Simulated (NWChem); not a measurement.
C3H3Br; SMILES C=C=CBr

```xyz
7

C      0.4338     2.8918     0.0000
C     -0.1870     1.7305     0.0000
C     -0.8109     0.5746     0.0000
Br     0.1110    -1.0986     0.0000
H      0.7037     3.4000    -0.9425
H      0.7037     3.4000     0.9425
H     -1.9065     0.4679     0.0000
```
Atoms are numbered in this order, from 1.

All runs: NWChem. Pople sets run with spherical d functions. All runs use the structure optimised with PBE-D3(BJ)/def2-SVP.

For level LRC-wPBEh/6-31G*:

| Quantity | Result |
|---|---|
| highest occupied level (eV) | -8.96 |
| orbital gap (eV) | 9.73 |
| dipole (D) | 1.85 |

Question: How do the values read with level PBE/6-31G* instead?

Answer: The highest occupied level (eV) comes out as -5.91, the orbital gap (eV) comes out as 4.03 and the dipole (D) is 1.74.
